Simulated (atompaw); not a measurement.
# Zinc: generating and testing a PAW (atompaw) potential

Aim: build the potential from the settings below, then test how well it stands in for the atom: scattering, ghost states and the plane-wave cutoff that it needs.

The numbers are computed with atompaw 4.2.0.5 (PBE, scalar-relativistic, spin-unpolarised reference atom).

## 1. The design

Typed settings, in words:

- element: zinc (Zn, Z = 30)
- type: PAW
- frozen core: [Ar]
- valence charge: 12
- reference configuration: 3d10 4s2 4p0
- partial waves: 4s (bound): rc 3.00 bohr; 4s channel at 1.3 Ry: rc 3.00 bohr; 4p (bound, empty): rc 3.00 bohr; 4p channel at 0.45 Ry: rc 3.00 bohr; 3d (bound): rc 1.05 bohr; 3d channel at -0.2 Ry: rc 1.05 bohr
- local potential: bessel scheme, radius 2.60 bohr
- core correction: smooth core density matched at 1.80 bohr
- augmentation charge: besselshape compensation charge, radius 2.85 bohr; PAW radius 3.00 bohr; waves and projectors: custom rrkj vanderbiltortho

The nodes and maxima of the atom's own shells, from an earlier all-electron run, set the scale for the radii.

All-electron outer shells of the reference configuration (PBE, scalar-relativistic, ld1.x):

```tsv
shell	level (eV)	outermost node (bohr)	outermost maximum (bohr)
3s	-129.23	0.28	0.59
3p	-83.40	0.25	0.59
3d	-10.14	–	0.57
4s	-5.98	0.85	2.09
4p	-1.12	0.92	3.08
```

## 2. Generation

Contents of Zn.input:

```
Zn 30
GGA-PBE scalarrelativistic loggrid 1500 logderivrange -3 5 201
4 4 3 0 0 0
4 1 0
0 0 0
c
c
c
v
c
c
v
v
2
3.00 2.85 2.60 1.80
y
1.3
n
y
0.45
n
y
-0.2
n
custom rrkj vanderbiltortho besselshape
bessel
3.00
3.00
3.00
3.00
1.05
1.05
PWSCFOUT
UPFDX 0.0125d0 UPFXMIN -7.d0 UPFZMESH 30.d0
END
```

Run with:

```
atompaw < Zn.input > Zn.log
```

Output in the file Zn (summary file):

```text
 Completed calculations for Zn (AE)

 Exchange-correlation type: GGA, Perdew-Burke-Ernzerhof

 Radial integration grid is logarithmic 
 r0 =   2.7940573E-04 h =   8.3821719E-03   n =      1500 rmax =   8.0000000E+01

 Scalar relativistic calculation

 AEatom converged in  35 iterations
   nz     =  30.00
   delta  =       9.608577959265E-17

 All Electron Orbital energies:         
  n  l      occupancy      energy
  1  0      2.0000000E+00 -7.0012894E+02
  2  0      2.0000000E+00 -8.5135850E+01
  3  0      2.0000000E+00 -9.4984032E+00
  4  0      2.0000000E+00 -4.3943888E-01
  2  1      6.0000000E+00 -7.3794732E+01
  3  1      6.0000000E+00 -6.1299703E+00
  4  1      0.0000000E+00 -8.1992200E-02
  3  2      1.0000000E+01 -7.4530839E-01

 Total energy
   Total                    :    -3592.03754354119701

 ---
 Completed calculations for Zn (SC)

 Exchange-correlation type: GGA, Perdew-Burke-Ernzerhof

 Radial integration grid is logarithmic 
 r0 =   2.7940573E-04 h =   8.3821719E-03   n =      1500 rmax =   8.0000000E+01

 Scalar relativistic calculation

 SCatom converged in   2 iterations
   nz     =  30.00
   delta  =       4.983138604742E-17

 Valence Electron Orbital energies:         
  n  l      occupancy      energy
   4  0      2.0000000E+00 -4.3943888E-01
   4  1      0.0000000E+00 -8.1992199E-02
   3  2      1.0000000E+01 -7.4530839E-01

 Total energy
   Total                    :    -3592.03754355156752
   Valence                  :     -243.75144039798184

 PAW parameters: 
       lmax =            2
         rc =    3.0177403361801325     
        irc =         1109
   rc_shape =    2.8697086560916891     
    rc_vloc =    2.6169178065613394     
    rc_core =    1.8096510347089678     
   Vloc: truncated form - Vps(r)=A.sin(qr)/r for r<rc
   Projector type: RRKJ pseudization + Vanderbilt ortho.
   Bessel compensation charge shape zeroed at   2.8697E+00

 Number of basis functions     6
 No.   n  nodes  l      Energy         Cp coeff         Occ
  1    4    3    0   -0.4394389E+00  0.1734962E+02  0.2000000E+01
  2  999    4    0    0.1300000E+01  0.1209223E+01  0.0000000E+00
  3    4    2    1   -0.8199220E-01  0.6728509E+02  0.0000000E+00
  4  999    3    1    0.4500000E+00 -0.1133862E+02  0.0000000E+00
  5    3    0    2   -0.7453084E+00 -0.7523038E+01  0.1000000E+02
  6  999    1    2   -0.2000000E+00 -0.2181812E+02  0.0000000E+00

 Eigenvalues of overlap operator (in the basis of projectors):
    1        1.94139125E-01
    2        2.56546214E-01
    3        1.59960178E+00
    4        3.93368531E+00
    5        1.19641669E+02
    6        1.80480113E+02

 Orbital leakage outside PAW augmentation regions
   orb  is_core?  %out_of_sphere
   1 0    T           0.00
   2 0    T           0.00
   3 0    T           0.00
   4 0    F          30.99
   2 1    T          -0.00
   3 1    T           0.00
   4 1    F          70.60
   3 2    F           0.72

 Summary of PAW energies
   Total valence energy     :   -243.75144165358995
   Smooth energy            :     73.78912141616031
   One center               :   -317.54056306975025
   Smooth kinetic           :     85.29329540949006
   Vloc energy              :     -0.67116358992796
   Smooth exch-corr         :    -12.31913354525526
   One-center xc            :   -130.70339439965198
```

Wall time 3.5 s (1 thread of Intel Xeon 6975P-C, shared host).

Partial waves on a coarse radial grid (AE all-electron, PS pseudo):

```csv
r (bohr),4s AE,4s PS
0.115,0.1372,0.0742
0.231,0.0781,0.1480
0.346,-0.1469,0.2192
0.462,-0.2678,0.2882
0.577,-0.2594,0.3528
0.692,-0.1703,0.4131
0.808,-0.0441,0.4687
0.923,0.0883,0.5183
1.038,0.2127,0.5619
1.154,0.3229,0.5995
1.269,0.4146,0.6305
1.385,0.4895,0.6553
1.500,0.5476,0.6737
1.615,0.5914,0.6861
1.731,0.6231,0.6931
1.846,0.6437,0.6948
1.962,0.6555,0.6919
2.077,0.6595,0.6849
2.192,0.6574,0.6744
2.308,0.6500,0.6608
2.423,0.6385,0.6449
2.538,0.6236,0.6270
2.654,0.6060,0.6075
2.769,0.5865,0.5870
2.885,0.5654,0.5655
3.000,0.5434,0.5434
```

## 3. Scattering by logarithmic derivatives

Taken from the files of the generation run. The phase is arctan(r·u′/u) with u = r·R, unwrapped, with energies in Ry. A pole is an energy at which the radial function vanishes at the test radius. The pseudo phase is shifted by a multiple of π to meet the all-electron one at the reference energy. Levels narrower than the energy grid can be missing from the poles. The last column is the largest difference on the grid between −1 and +1 Ry.

```tsv
channel	radius (bohr)	reference (Ry)	poles AE	poles PS	window around the reference with phases within 0.05 rad (Ry)	largest difference near zero (rad)
s	3.02	-0.44	0.28	0.28, 4.44	below 2.3	0.002
p	3.02	-0.08	1.15	1.15	below 2.9	0.000
d	3.02	-0.75	-0.72, 2.75	-0.72, 2.81	below 4.1	0.005
```

Phases (rad) along the scan:

```csv
E (Ry),d AE,d PS,p AE,p PS
-3.00,1.386,1.386,1.369,1.369
-2.52,1.371,1.371,1.347,1.347
-2.04,1.350,1.350,1.318,1.318
-1.56,1.321,1.321,1.273,1.272
-1.08,1.262,1.262,1.192,1.192
-0.60,-1.800,-1.800,1.002,1.002
-0.12,-1.949,-1.949,0.182,0.182
0.36,-2.145,-2.145,-1.169,-1.169
0.84,-2.771,-2.766,-1.482,-1.482
1.32,-4.032,-4.022,-1.608,-1.608
1.80,-4.470,-4.463,-1.697,-1.698
2.28,-4.627,-4.619,-1.798,-1.803
2.76,-4.715,-4.705,-1.974,-1.999
3.24,-4.783,-4.768,-2.530,-2.731
3.72,-4.855,-4.829,-3.906,-4.110
4.20,-4.963,-4.906,-4.380,-4.462
4.68,-5.216,-5.035,-4.531,-4.585
```

## 4. Plane-wave convergence, by spherical Bessel functions

A separate test, outside the generator: the pseudo-atom's Hamiltonian at the reference potential is diagonalised in spherical Bessel functions j_l(qr) that vanish at 20 bohr, with q² up to the cutoff.

All-electron valence levels (Ry): 4s -0.4394, 4p -0.0820, 3d -0.7453. The lowest levels of each channel (Ry) by cutoff; the last column sums, over occupied levels, occupation times the distance from the level at 400 Ry. A positive value at high cutoff is not a bound level.

```csv
cutoff (Ry),s #1,p #1,d #1,f #1,Σ f·Δε (mRy)
8,-0.4394,-0.0819,0.0654,0.1142,8107.4
21,-0.4395,-0.0820,0.0650,0.1142,8103.3
45,-0.4395,-0.0820,-0.2333,0.1142,5120.4
90,-0.4395,-0.0820,-0.7425,0.1142,28.7
140,-0.4395,-0.0820,-0.7448,0.1142,5.5
160,-0.4395,-0.0820,-0.7452,0.1142,1.9
230,-0.4395,-0.0820,-0.7453,0.1142,0.5
300,-0.4395,-0.0820,-0.7453,0.1142,0.2
400,-0.4395,-0.0820,-0.7453,0.1142,0.0
```

The sum stays within 10 mRy from 140 Ry and within 1 mRy from 230 Ry. The sum leaves out empty levels, which can need more. Ghost test: no level below the all-electron spectrum of its channel (s, p, d, f tested).

## 5. Summary of results

| quantity | value |
| --- | --- |
| cutoffs for 10 and 1 mRy, occupied levels | 140 Ry and 230 Ry |
| bound ghosts | none found |
| largest phase difference near zero energy, channels read | 0.005 rad |
| lowest eigenvalue of the overlap (Bessel basis) | 0.526 (s) |
| share of valence orbitals outside the PAW sphere | 4s 31 %, 4p 71 %, 3d 1 % |
| UPF file | written |

It counts as very hard, with 140 Ry needed at the looser tolerance. The slowest occupied level is 3d: taken alone it needs 140 Ry to come within 1 mRy, against 6 Ry or less for 4s. The Bessel-basis test finds no level below the valence levels. Near zero energy the phases of the channels with partial waves agree within 0.005 rad. These are tests on the free atom; a crystal test is still owed.
